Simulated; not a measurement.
# Sb: which structure wins, scalar-relativistic

Which of fcc, bcc, hcp, sc, diamond is lowest for Sb, scalar-relativistic? Methods of the runs shown: PAW.

Computed with an electronic-structure code (DFT, PBE, PAW with the program's default frozen-core files, scalar-relativistic, unless a step's input says otherwise).

### 1 The system as given

It takes space group Fm-3m (No. 225, cubic). Conventional cell: a = 4.820 Å, b = 4.820 Å, c = 4.820 Å, α = 90.00°, β = 90.00°, γ = 90.00°. Around Sb (site symmetry m-3m) lie 12 Sb at 3.41 Å.

Coordinates:

```
Sb
1.0
     0.00000    2.41014    2.41014
     2.41014    0.00000    2.41014
     2.41014    2.41014    0.00000
Sb
1
Direct
  0.00000 0.00000 0.00000
```

### 2 Fcc relaxed, PAW

The input, input.yaml:

```yaml
crystal:
  lattice:
    - [0.0, 2.4101422642, 2.4101422642]
    - [2.4101422642, 0.0, 2.4101422642]
    - [2.4101422642, 2.4101422642, 0.0]
  atoms:
    - { symbol: Sb, position: [0.0, 0.0, 0.0] }
kpoints:
  mp_grid: { grid: [15, 15, 15] }
scf:
  occupations: { method: fermi_dirac, width: 0.05 }
hamiltonian:
  xc: pbe
  pseudopotentials: { kind: paw }
output:
  forces: true
  stress: true
relax:
  f_tol: 0.005
  max_steps: 40
  cell: {}
```

The run is started by

```sh
dft run input.yaml --threads 1 --pin off --max-ram 3072MiB --backend cpu --events-out ev --progress --plain --runs-dir out
```

Output:

```text
Engine: dft
Pseudopotentials: kind: paw
Pseudopotential: Sb, paw, valence charge 15, recommended cutoff 420 eV (normal)
Functional definition: PBE
  parameter kappa = 0.804
  parameter beta = 0.06672455060314922
  exchange = pbe_x(kappa = kappa, mu = beta*pi^2/3)
  correlation = pbe_c(beta = beta)
Crystal: 1 atoms, lattice volume = 28.000 Å³
Basis set: ecut = 420 eV, 537 PW (Γ), exchange–correlation on 48×48×48 points (8 copies of the dense FFT grid, shifted against one another)
Bands: 12, of which v1, the nominal top of the filled ones, is band 8 counted from 1 (7 counted from 0)
Symmetry: 48 space group operations
Space group: Fm-3m (ITA 225), of the structure as read, at distance tolerance 3.0e-5 Å
k-points: 120 of 3375
Non-local potential: Sb, projectors of the file, l = 0: 2, l = 1: 2, l = 2: 2, l = 3: 2
PAW form: soft (Blöchl's): semilocal exchange-correlation on the pseudo side does not see the compensation charge
PAW one-centre angular grid: Sb, 590 points (default); XC on 64 Gauss nodes
Initial density: superposition of atomic densities (neutral atoms: chi_scale 0, normalization atom), corrected by the library's trained network
Initial wavefunctions: pseudopotential atomic-orbital guess
Functional: x = pbe(κ = 0.804, μ = 0.2195149727645171), c = pbe(β = 0.06672455060314922)
SCF iter   1: F=—  HF=-6484.173283 eV  |F-HF|=—  |Δ(HF+E_count)|=         —  Δρ=6.91e-4  dr2=8.10e-5  ethr=1.77e-3  ⟨swp⟩=5.6  Hψ=8528  notcnv=0
preconditioner: auto → none  [metal: Δε(μ)=0.042 eV  Ē_g=12.304 eV  σ=0.050 eV  W_gap=0.20  n_scr=8 (ndim 8)  ℏωp=15.7 eV  f_vac=0.000  D(μ)=0.63/eV (n_scr^D=0)  sad-step TF]
SCF iter   2: F=—  HF=-6484.172849 eV  |F-HF|=—  |Δ(HF+E_count)|=   4.33e-4  Δρ=5.24e-4  dr2=7.22e-5  ethr=5.40e-7  ⟨swp⟩=2.6  Hψ=3454  notcnv=0  defer=4
SCF iter   3: F=—  HF=-6484.172868 eV  |F-HF|=—  |Δ(HF+E_count)|=   1.90e-5  Δρ=2.57e-4  dr2=1.45e-5  ethr=4.81e-7  ⟨swp⟩=2.1  Hψ=2258  notcnv=0  defer=5
SCF iter   4: F=—  HF=-6484.172884 eV  |F-HF|=—  |Δ(HF+E_count)|=   1.61e-5  Δρ=6.06e-5  dr2=1.07e-6  ethr=9.70e-8  ⟨swp⟩=3.0  Hψ=2331  notcnv=0  defer=5
iter 5 did not close the SCF: its close was put off for the readings that it lacked (scf_convergence_deferred on its scf_iter line)
SCF iter   5: F=-6484.172883 eV  HF=-6484.172884 eV  |F-HF|=1.15e-7  |Δ(HF+E_count)|=   7.37e-7  Δρ=1.66e-5  dr2=8.07e-8  ethr=7.13e-9  ⟨swp⟩=2.0  Hψ=2173  notcnv=0  defer=5
SCF iter   6: F=-6484.172883 eV  HF=-6484.172883 eV  |F-HF|=4.83e-9  |Δ(HF+E_count)|=   5.69e-8  Δρ=3.61e-6  dr2=3.03e-9  ethr=5.38e-10  ⟨swp⟩=2.9  Hψ=5333  notcnv=0
SCF 1 converged in 6 iterations: F = -6484.172883 eV  dr2 = 3.03e-9
relax step   1: F+E_penalty+E_count = -6484.17288348 eV  Δ(F+E_penalty+E_count) = +0.000e0 eV  max|allowed force component| = 0.000e0 eV/Å  Δτ_max = 0.0000 Å  P = -1.030 GPa  Ω = 28.000 Å³  (6 SCF iters, dr2 threshold 1.00e-7 eV, accepted)
Crystal: 1 atoms, lattice volume = 27.365 Å³
Basis set: ecut = 420 eV, 531 PW (Γ), exchange–correlation on 48×48×48 points (8 copies of the dense FFT grid, shifted against one another)
Initial density: handed on by an earlier stage of this run
Initial wavefunctions: those handed on with the density
iter 1 solved again at ethr=3.70e-8 eV; its pass at ethr=3.10e-3 eV (dr2=5.55e-6 eV) is discarded
SCF iter   1: F=—  HF=-6484.174527 eV  |F-HF|=—  |Δ(HF+E_count)|=         —  Δρ=1.51e-4  dr2=4.98e-6  ethr=3.70e-8  ⟨swp⟩=2.8  Hψ=13818  notcnv=0
preconditioner: auto → none  [metal: Δε(μ)=0.030 eV  Ē_g=12.446 eV  σ=0.050 eV  W_gap=0.15  n_scr=8 (ndim 8)  ℏωp=15.9 eV  f_vac=0.000  D(μ)=0.62/eV (n_scr^D=0)]
SCF iter   2: F=—  HF=-6484.174531 eV  |F-HF|=—  |Δ(HF+E_count)|=   3.95e-6  Δρ=7.36e-5  dr2=1.16e-6  ethr=3.32e-8  ⟨swp⟩=1.0  Hψ=1440  notcnv=0
SCF iter   3: F=-6484.174532 eV  HF=-6484.174532 eV  |F-HF|=1.34e-8  |Δ(HF+E_count)|=   1.15e-6  Δρ=1.10e-5  dr2=1.81e-8  ethr=6.67e-10  ⟨swp⟩=3.6  Hψ=5216  notcnv=0
SCF 2 converged in 3 iterations: F = -6484.174532 eV  dr2 = 1.81e-8
relax step   2: F+E_penalty+E_count = -6484.17453207 eV  Δ(F+E_penalty+E_count) = -1.649e-3 eV  max|allowed force component| = 0.000e0 eV/Å  Δτ_max = 0.0000 Å  P = +0.299 GPa  Ω = 27.365 Å³  energy of the carried Pulay correction = +1.433e-4 eV  (3 SCF iters, dr2 threshold 1.00e-7 eV, accepted)
Crystal: 1 atoms, lattice volume = 27.505 Å³
iter 1 solved again at ethr=2.46e-8 eV; its pass at ethr=3.10e-3 eV (dr2=3.69e-6 eV) is discarded
SCF iter   1: F=—  HF=-6484.174625 eV  |F-HF|=—  |Δ(HF+E_count)|=         —  Δρ=2.87e-5  dr2=1.94e-7  ethr=2.46e-8  ⟨swp⟩=3.0  Hψ=12456  notcnv=0
preconditioner: auto → none  [metal: Δε(μ)=0.028 eV  Ē_g=12.414 eV  σ=0.050 eV  W_gap=0.14  n_scr=8 (ndim 8)  ℏωp=15.8 eV  f_vac=0.000  D(μ)=0.62/eV (n_scr^D=0)]
SCF iter   2: F=-6484.174627 eV  HF=-6484.174626 eV  |F-HF|=4.49e-8  |Δ(HF+E_count)|=   1.28e-6  Δρ=1.46e-5  dr2=4.92e-8  ethr=6.67e-10  ⟨swp⟩=3.0  Hψ=4538  notcnv=0
SCF 3 converged in 2 iterations: F = -6484.174627 eV  dr2 = 4.92e-8
relax step   3: F+E_penalty+E_count = -6484.17462651 eV  Δ(F+E_penalty+E_count) = -9.443e-5 eV  max|allowed force component| = 0.000e0 eV/Å  Δτ_max = 0.0000 Å  P = -0.010 GPa  Ω = 27.505 Å³  energy of the carried Pulay correction = +1.113e-4 eV  (2 SCF iters, dr2 threshold 1.00e-7 eV, accepted)
Initial wavefunctions: pseudopotential atomic-orbital guess (no wavefunctions were taken with the density)
iter 1 solved again at ethr=1.61e-7 eV; its pass at ethr=3.10e-3 eV (dr2=2.41e-5 eV) is discarded
SCF iter   1: F=—  HF=-6484.174511 eV  |F-HF|=—  |Δ(HF+E_count)|=         —  Δρ=2.12e-5  dr2=5.51e-8  ethr=1.61e-7  ⟨swp⟩=3.0  Hψ=12200  notcnv=0
SCF iter   2: F=—  HF=-6484.174511 eV  |F-HF|=—  |Δ(HF+E_count)|=   5.78e-7  Δρ=1.06e-5  dr2=1.33e-8  ethr=3.68e-10  ⟨swp⟩=2.1  Hψ=2303  notcnv=0
SCF iter   3: F=—  HF=-6484.174512 eV  |F-HF|=—  |Δ(HF+E_count)|=   2.43e-8  Δρ=1.95e-6  dr2=7.54e-10  ethr=8.90e-11  ⟨swp⟩=2.3  Hψ=2160  notcnv=0
SCF iter   4: F=—  HF=-6484.174512 eV  |F-HF|=—  |Δ(HF+E_count)|=  4.18e-10  Δρ=7.36e-7  dr2=8.05e-11  ethr=5.03e-12  ⟨swp⟩=2.1  Hψ=2210  notcnv=0
SCF iter   5: F=-6484.174512 eV  HF=-6484.174512 eV  |F-HF|=9.09e-12  |Δ(HF+E_count)|=  2.00e-11  Δρ=1.75e-7  dr2=9.43e-12  ethr=1.00e-12  ⟨swp⟩=6.0  Hψ=5660  notcnv=0
SCF 4 converged in 5 iterations: F = -6484.174512 eV  dr2 = 9.43e-12
relax step   4: F+E_penalty+E_count = -6484.17451151 eV  Δ(F+E_penalty+E_count) = +1.150e-4 eV  max|allowed force component| = 0.000e0 eV/Å  Δτ_max = 0.0000 Å  P = -0.007 GPa  Ω = 27.505 Å³  stress off target by 6.86e-3 GPa  SCF on the basis re-selected at this cell (its energy is not comparable with the rows above)  (5 SCF iters)
basis re-selected at this cell: Δ(F+E_penalty+E_count) = +1.150e-4 eV, ΔP = +0.003 GPa vs the last step (what re-selecting the basis moved, of the pressure what is left beyond the Pulay correction that the steps carried, after the strain that the cell walked since its last selection, with what the two solves' SCF thresholds leave and, on support functions, any second-order correction that the steps lacked; it is no measure of the basis error at this ecutwfc). This SCF's stress stands 6.86e-3 GPa from its target on what of the cell is left free (relax.cell.stress_tol is 5.00e-2 GPa) and its largest allowed force component is 0.00e0 eV/Å (relax.f_tol is 5.00e-3 eV/Å): within both
SCF converged after 5 iterations
Free energy (F): -6484.174512 eV
Harris-Foulkes:  -6484.174512 eV  (|F-HF|=9.09e-12)
Internal energy: -6484.169466 eV  (E = F + TS)
E sigma→0 (E₀):  -6484.171989 eV
Entropy (-TS):   -0.005046 eV (-5.046 meV/atom)
Fermi energy:    11.376918 eV
--- Per-component energies (eV) ---
  E_band       = -149.050783
  E_kinetic    = 206.230179
  E_local      = -1450.078562  (includes V_loc(G=0)·N_el)
  E_nonlocal   = 361.296129
  E_hartree    = 661.056997
  E_xc         = -138.404049
  E_vxc        = -96.159477  (∫ρ·V_xc dr)
  E_paw        = -4574.246742  (= ΣΔE_a)
  E_vpaw       = -492.452887  (= ΣTr[D̂ρ^β])
  E_aug_tail   = -0.000002  (compensation charges beyond the density's cutoff)
  E_ewald      = -1550.023416
  E_smearing   = -0.005046  (= −TS)
  E_closure    = 0.000000  (closes the sum)
  Σ components = -6484.174512   (vs F -6484.174512, Δ=0.00e0)
--- Forces (eV/Å), atoms counted from 1 ---
  atom   1  Sb    -0.00000000     0.00000000     0.00000000
  max |Σ_I F_I| component: 6.57e-32 eV/Å
--- Stress (GPa, compression-positive) ---
       -0.006856       0.000000       0.000000
        0.000000      -0.006856       0.000000
        0.000000       0.000000      -0.006856
  P = ⅓ Tr σ = -0.0069 GPa (-0.069 kbar)
--- Relaxed structure (3 steps of the walk, 3 accepted, 1 SCFs on fresh bases) ---
  F+E_penalty+E_count = -6484.17451151 eV   max|allowed force component| = 0.000e0 eV/Å   (the final SCF, on the basis selected at the relaxed cell)
  cell:  # Å, volume = 27.5053 Å³
    - [-8.916901057567285e-35, 2.3958649982873985, 2.3958649982873985]
    - [2.3958649982873985, -1.1910432126893441e-33, 2.3958649982873985]
    - [2.3958649982873985, 2.3958649982873985, -7.897826650988165e-34]
  atoms:
    - { symbol: Sb, position: [0.0, 0.0, 0.0] }
```

Run time: 6 s. Hardware: 1 thread of Arm Neoverse V2, shared host; peak memory 0.32 GiB.

Relaxation path:

```
step  energy from step 1 (eV/cell)  largest force component (eV/Å)  pressure (GPa)  volume (Å³)
   1                        0.0000                          0.0000           -1.03        28.00
   2                       -0.0016                          0.0000            0.30        27.36
   3                       -0.0017                          0.0000           -0.01        27.51
   4                       -0.0016                          0.0000           -0.01        27.51
```

Step 1 is the start. Step 4 repeats the geometry before on a plane-wave basis chosen anew for that cell, so the energy can jump there without any move; the table keeps such jumps.

| input's cell | before | after | change |
| --- | --- | --- | --- |
| a (Å) | 3.408 | 3.388 | -0.6 % |
| b (Å) | 3.408 | 3.388 | -0.6 % |
| c (Å) | 3.408 | 3.388 | -0.6 % |
| volume (Å³/atom) | 28.00 | 27.51 | -1.8 % |

### 3 Bcc relaxed, PAW

Edit input.yaml of step 2 so:

```diff
@@ -2,5 +2,5 @@
   lattice:
-    - [0.0, 2.4101422642, 2.4101422642]
-    - [2.4101422642, 0.0, 2.4101422642]
-    - [2.4101422642, 2.4101422642, 0.0]
+    - [-1.9129311828, 1.9129311828, 1.9129311828]
+    - [1.9129311828, -1.9129311828, 1.9129311828]
+    - [1.9129311828, 1.9129311828, -1.9129311828]
   atoms:
@@ -17,2 +17,6 @@
   stress: true
+  write_density: true
+  write_potential: true
+  elf: true
+  volumetric_format: npy
 relax:
```

The run is started by

```sh
dft run input.yaml --threads 1 --pin off --max-ram 3072MiB --backend cpu --events-out ev --progress --plain --runs-dir out
```

Output:

```text
[... 8 set-up lines as earlier in the session ...]
Crystal: 1 atoms, lattice volume = 28.000 Å³
Basis set: ecut = 420 eV, 555 PW (Γ), exchange–correlation on 48×48×48 points (8 copies of the dense FFT grid, shifted against one another)
Bands: 12, of which v1, the nominal top of the filled ones, is band 8 counted from 1 (7 counted from 0)
[... 1 set-up line as earlier in the session ...]
Space group: Im-3m (ITA 229), of the structure as read, at distance tolerance 3.0e-5 Å
k-points: 120 of 3375
[... 6 set-up lines as earlier in the session ...]
SCF iter   1: F=—  HF=-6484.250034 eV  |F-HF|=—  |Δ(HF+E_count)|=         —  Δρ=8.08e-4  dr2=8.01e-5  ethr=1.77e-3  ⟨swp⟩=5.6  Hψ=8444  notcnv=0
preconditioner: auto → Kerker (q_TF=auto, 2.459 Å⁻¹)  [metal: Δε(μ)=0.022 eV  Ē_g=12.255 eV  σ=0.050 eV  W_gap=0.11  n_scr=12 (ndim 8)  ℏωp=15.7 eV  f_vac=0.000  D(μ)=0.98/eV (n_scr^D=12)]
SCF iter   2: F=—  HF=-6484.249555 eV  |F-HF|=—  |Δ(HF+E_count)|=   4.79e-4  Δρ=5.08e-4  dr2=5.23e-5  ethr=5.34e-7  ⟨swp⟩=2.6  Hψ=3437  notcnv=0
SCF iter   3: F=—  HF=-6484.249574 eV  |F-HF|=—  |Δ(HF+E_count)|=   1.85e-5  Δρ=3.48e-4  dr2=2.62e-5  ethr=3.49e-7  ⟨swp⟩=1.3  Hψ=1523  notcnv=0
SCF iter   4: F=—  HF=-6484.249596 eV  |F-HF|=—  |Δ(HF+E_count)|=   2.22e-5  Δρ=9.43e-5  dr2=1.66e-6  ethr=1.74e-7  ⟨swp⟩=2.5  Hψ=2177  notcnv=0
iter 5 did not close the SCF: its close was put off for the readings that it lacked (scf_convergence_deferred on its scf_iter line)
SCF iter   5: F=-6484.249596 eV  HF=-6484.249596 eV  |F-HF|=9.49e-8  |Δ(HF+E_count)|=   1.44e-7  Δρ=2.08e-5  dr2=7.73e-8  ethr=1.10e-8  ⟨swp⟩=2.4  Hψ=2339  notcnv=0  defer=1
SCF iter   6: F=-6484.249596 eV  HF=-6484.249596 eV  |F-HF|=8.10e-9  |Δ(HF+E_count)|=   4.14e-8  Δρ=5.25e-6  dr2=7.30e-9  ethr=5.16e-10  ⟨swp⟩=5.9  Hψ=7311  notcnv=0
SCF 1 converged in 6 iterations: F = -6484.249596 eV  dr2 = 7.30e-9
relax step   1: F+E_penalty+E_count = -6484.24959594 eV  Δ(F+E_penalty+E_count) = +0.000e0 eV  max|allowed force component| = 0.000e0 eV/Å  Δτ_max = 0.0000 Å  P = -1.683 GPa  Ω = 28.000 Å³  (6 SCF iters, dr2 threshold 1.00e-7 eV, accepted)
Crystal: 1 atoms, lattice volume = 26.984 Å³
Basis set: ecut = 420 eV, 531 PW (Γ), exchange–correlation on 48×48×48 points (8 copies of the dense FFT grid, shifted against one another)
[... 2 set-up lines as earlier in the session ...]
iter 1 solved again at ethr=2.54e-7 eV; its pass at ethr=3.10e-3 eV (dr2=3.81e-5 eV) is discarded
SCF iter   1: F=—  HF=-6484.254353 eV  |F-HF|=—  |Δ(HF+E_count)|=         —  Δρ=4.70e-4  dr2=3.70e-5  ethr=2.54e-7  ⟨swp⟩=2.0  Hψ=14011  notcnv=0
preconditioner: auto → Kerker (q_TF=auto, 2.474 Å⁻¹)  [metal: Δε(μ)=0.105 eV  Ē_g=12.489 eV  σ=0.050 eV  W_gap=0.42  n_scr=12 (ndim 8)  ℏωp=16.0 eV  f_vac=0.000  D(μ)=0.90/eV (n_scr^D=12)]
SCF iter   2: F=—  HF=-6484.254366 eV  |F-HF|=—  |Δ(HF+E_count)|=   1.33e-5  Δρ=3.10e-4  dr2=1.73e-5  ethr=2.47e-7  ⟨swp⟩=1.0  Hψ=1440  notcnv=0
SCF iter   3: F=—  HF=-6484.254374 eV  |F-HF|=—  |Δ(HF+E_count)|=   8.55e-6  Δρ=4.45e-5  dr2=4.87e-7  ethr=1.16e-7  ⟨swp⟩=1.0  Hψ=1440  notcnv=0
SCF iter   4: F=-6484.254375 eV  HF=-6484.254375 eV  |F-HF|=3.32e-9  |Δ(HF+E_count)|=   2.69e-7  Δρ=5.13e-6  dr2=9.84e-9  ethr=6.67e-10  ⟨swp⟩=8.1  Hψ=6687  notcnv=0
SCF 2 converged in 4 iterations: F = -6484.254375 eV  dr2 = 9.84e-9
relax step   2: F+E_penalty+E_count = -6484.25437465 eV  Δ(F+E_penalty+E_count) = -4.779e-3 eV  max|allowed force component| = 0.000e0 eV/Å  Δτ_max = 0.0000 Å  P = +0.331 GPa  Ω = 26.984 Å³  energy of the carried Pulay correction = +2.379e-4 eV  (4 SCF iters, dr2 threshold 1.00e-7 eV, accepted)
Crystal: 1 atoms, lattice volume = 27.146 Å³
iter 1 solved again at ethr=2.42e-8 eV; its pass at ethr=3.10e-3 eV (dr2=3.63e-6 eV) is discarded
SCF iter   1: F=—  HF=-6484.254491 eV  |F-HF|=—  |Δ(HF+E_count)|=         —  Δρ=7.50e-5  dr2=9.25e-7  ethr=2.42e-8  ⟨swp⟩=3.0  Hψ=12670  notcnv=0
preconditioner: auto → Kerker (q_TF=auto, 2.471 Å⁻¹)  [metal: Δε(μ)=0.107 eV  Ē_g=12.451 eV  σ=0.050 eV  W_gap=0.43  n_scr=12 (ndim 8)  ℏωp=15.9 eV  f_vac=0.000  D(μ)=0.92/eV (n_scr^D=12)]
SCF iter   2: F=—  HF=-6484.254490 eV  |F-HF|=—  |Δ(HF+E_count)|=   2.77e-7  Δρ=4.90e-5  dr2=4.27e-7  ethr=6.17e-9  ⟨swp⟩=1.0  Hψ=1440  notcnv=0
SCF iter   3: F=-6484.254490 eV  HF=-6484.254490 eV  |F-HF|=5.61e-9  |Δ(HF+E_count)|=   2.13e-7  Δρ=6.91e-6  dr2=1.21e-8  ethr=6.67e-10  ⟨swp⟩=6.4  Hψ=7337  notcnv=0
SCF 3 converged in 3 iterations: F = -6484.254490 eV  dr2 = 1.21e-8
relax step   3: F+E_penalty+E_count = -6484.25449045 eV  Δ(F+E_penalty+E_count) = -1.158e-4 eV  max|allowed force component| = 0.000e0 eV/Å  Δτ_max = 0.0000 Å  P = -0.024 GPa  Ω = 27.146 Å³  energy of the carried Pulay correction = +1.994e-4 eV  (3 SCF iters, dr2 threshold 1.00e-7 eV, accepted)
[... 1 set-up line as earlier in the session ...]
iter 1 solved again at ethr=1.50e-7 eV; its pass at ethr=3.10e-3 eV (dr2=2.25e-5 eV) is discarded
SCF iter   1: F=—  HF=-6484.254283 eV  |F-HF|=—  |Δ(HF+E_count)|=         —  Δρ=3.30e-5  dr2=4.76e-8  ethr=1.50e-7  ⟨swp⟩=2.9  Hψ=12127  notcnv=0
SCF iter   2: F=—  HF=-6484.254281 eV  |F-HF|=—  |Δ(HF+E_count)|=   1.84e-6  Δρ=1.80e-5  dr2=1.59e-8  ethr=3.18e-10  ⟨swp⟩=2.1  Hψ=2332  notcnv=0
SCF iter   3: F=—  HF=-6484.254281 eV  |F-HF|=—  |Δ(HF+E_count)|=   3.76e-8  Δρ=2.00e-6  dr2=8.75e-10  ethr=1.06e-10  ⟨swp⟩=2.0  Hψ=2298  notcnv=0
SCF iter   4: F=—  HF=-6484.254281 eV  |F-HF|=—  |Δ(HF+E_count)|=  7.28e-11  Δρ=1.04e-6  dr2=2.31e-10  ethr=5.84e-12  ⟨swp⟩=3.0  Hψ=2454  notcnv=0
SCF iter   5: F=-6484.254281 eV  HF=-6484.254281 eV  |F-HF|=1.82e-12  |Δ(HF+E_count)|=  5.46e-11  Δρ=1.99e-7  dr2=6.32e-12  ethr=1.00e-12  ⟨swp⟩=4.8  Hψ=7545  notcnv=0
SCF 4 converged in 5 iterations: F = -6484.254281 eV  dr2 = 6.32e-12
relax step   4: F+E_penalty+E_count = -6484.25428130 eV  Δ(F+E_penalty+E_count) = +2.091e-4 eV  max|allowed force component| = 0.000e0 eV/Å  Δτ_max = 0.0000 Å  P = -0.021 GPa  Ω = 27.146 Å³  stress off target by 2.13e-2 GPa  SCF on the basis re-selected at this cell (its energy is not comparable with the rows above)  (5 SCF iters)
basis re-selected at this cell: Δ(F+E_penalty+E_count) = +2.091e-4 eV, ΔP = +0.003 GPa vs the last step (what re-selecting the basis moved, of the pressure what is left beyond the Pulay correction that the steps carried, after the strain that the cell walked since its last selection, with what the two solves' SCF thresholds leave and, on support functions, any second-order correction that the steps lacked; it is no measure of the basis error at this ecutwfc). This SCF's stress stands 2.13e-2 GPa from its target on what of the cell is left free (relax.cell.stress_tol is 5.00e-2 GPa) and its largest allowed force component is 0.00e0 eV/Å (relax.f_tol is 5.00e-3 eV/Å): within both
SCF converged after 5 iterations
Free energy (F): -6484.254281 eV
Harris-Foulkes:  -6484.254281 eV  (|F-HF|=1.82e-12)
Internal energy: -6484.247138 eV  (E = F + TS)
E sigma→0 (E₀):  -6484.250710 eV
Entropy (-TS):   -0.007143 eV (-7.143 meV/atom)
Fermi energy:    11.496519 eV
--- Per-component energies (eV) ---
  E_band       = -146.254862
  E_kinetic    = 206.407411
  E_local      = -1439.552565  (includes V_loc(G=0)·N_el)
  E_nonlocal   = 361.541517
  E_hartree    = 657.307385
  E_xc         = -138.453911
  E_vxc        = -96.247681  (∫ρ·V_xc dr)
  E_paw        = -4574.565405  (= ΣΔE_a)
  E_vpaw       = -493.018257  (= ΣTr[D̂ρ^β])
  E_aug_tail   = -0.000002  (compensation charges beyond the density's cutoff)
  E_ewald      = -1556.931569
  E_smearing   = -0.007143  (= −TS)
  E_closure    = -0.000000  (closes the sum)
  Σ components = -6484.254281   (vs F -6484.254281, Δ=0.00e0)
--- Forces (eV/Å), atoms counted from 1 ---
  atom   1  Sb     0.00000000     0.00000000     0.00000000
  max |Σ_I F_I| component: 4.11e-32 eV/Å
--- Stress (GPa, compression-positive) ---
       -0.021292      -0.000000       0.000000
        0.000000      -0.021292       0.000000
       -0.000000       0.000000      -0.021292
  P = ⅓ Tr σ = -0.0213 GPa (-0.213 kbar)
--- Band table (eV; the first three rows and the last of 120) ---
  k-point 0: bands = ["-17.7894", "-17.7894", "-17.7894", "-17.7218", "-17.7218", "-1.3092", "16.8953", "16.8953", "16.8953", "22.6631", "22.6631", "22.6631"]
  k-point 1: bands = ["-17.7902", "-17.7876", "-17.7845", "-17.7228", "-17.7220", "-1.2168", "16.1639", "16.5923", "16.8185", "21.6807", "21.7995", "22.8668"]
  k-point 2: bands = ["-17.7926", "-17.7830", "-17.7708", "-17.7256", "-17.7226", "-0.9402", "14.5058", "15.8938", "16.5975", "20.5595", "20.8815", "22.5827"]
  k-point 119: bands = ["-17.7906", "-17.7898", "-17.6873", "-17.6873", "-17.6871", "5.6792", "9.4655", "9.5468", "9.5468", "14.5231", "14.7993", "28.4209"]
--- Relaxed structure (3 steps of the walk, 3 accepted, 1 SCFs on fresh bases) ---
  F+E_penalty+E_count = -6484.25428130 eV   max|allowed force component| = 0.000e0 eV/Å   (the final SCF, on the basis selected at the relaxed cell)
  cell:  # Å, volume = 27.1459 Å³
    - [-1.8932794349477093, 1.8932794349477093, 1.8932794349477093]
    - [1.8932794349477093, -1.8932794349477093, 1.8932794349477093]
    - [1.8932794349477093, 1.8932794349477093, -1.8932794349477093]
  atoms:
    - { symbol: Sb, position: [0.0, 0.0, 0.0] }
```

It took 6.9 s on 1 thread of Arm Neoverse V2, shared host; peak memory 0.33 GiB.

Relaxation path:

```csv
step,energy from step 1 (eV/cell),largest force component (eV/Å),pressure (GPa),volume (Å³)
1,0.0000,0.0000,-1.68,28.00
2,-0.0048,0.0000,0.33,26.98
3,-0.0049,0.0000,-0.02,27.15
4,-0.0047,0.0000,-0.02,27.15
```

Step 1 is the start. Step 4 repeats the geometry before on a plane-wave basis chosen anew for that cell, so the energy can jump there without any move; the table keeps such jumps.

| input's cell | before | after | change |
| --- | --- | --- | --- |
| a (Å) | 3.313 | 3.279 | -1.0 % |
| b (Å) | 3.313 | 3.279 | -1.0 % |
| c (Å) | 3.313 | 3.279 | -1.0 % |
| volume (Å³/atom) | 28.00 | 27.15 | -3.1 % |

This run gives: pressure -0.02 GPa; no gap.

[end of part 1 of 3]
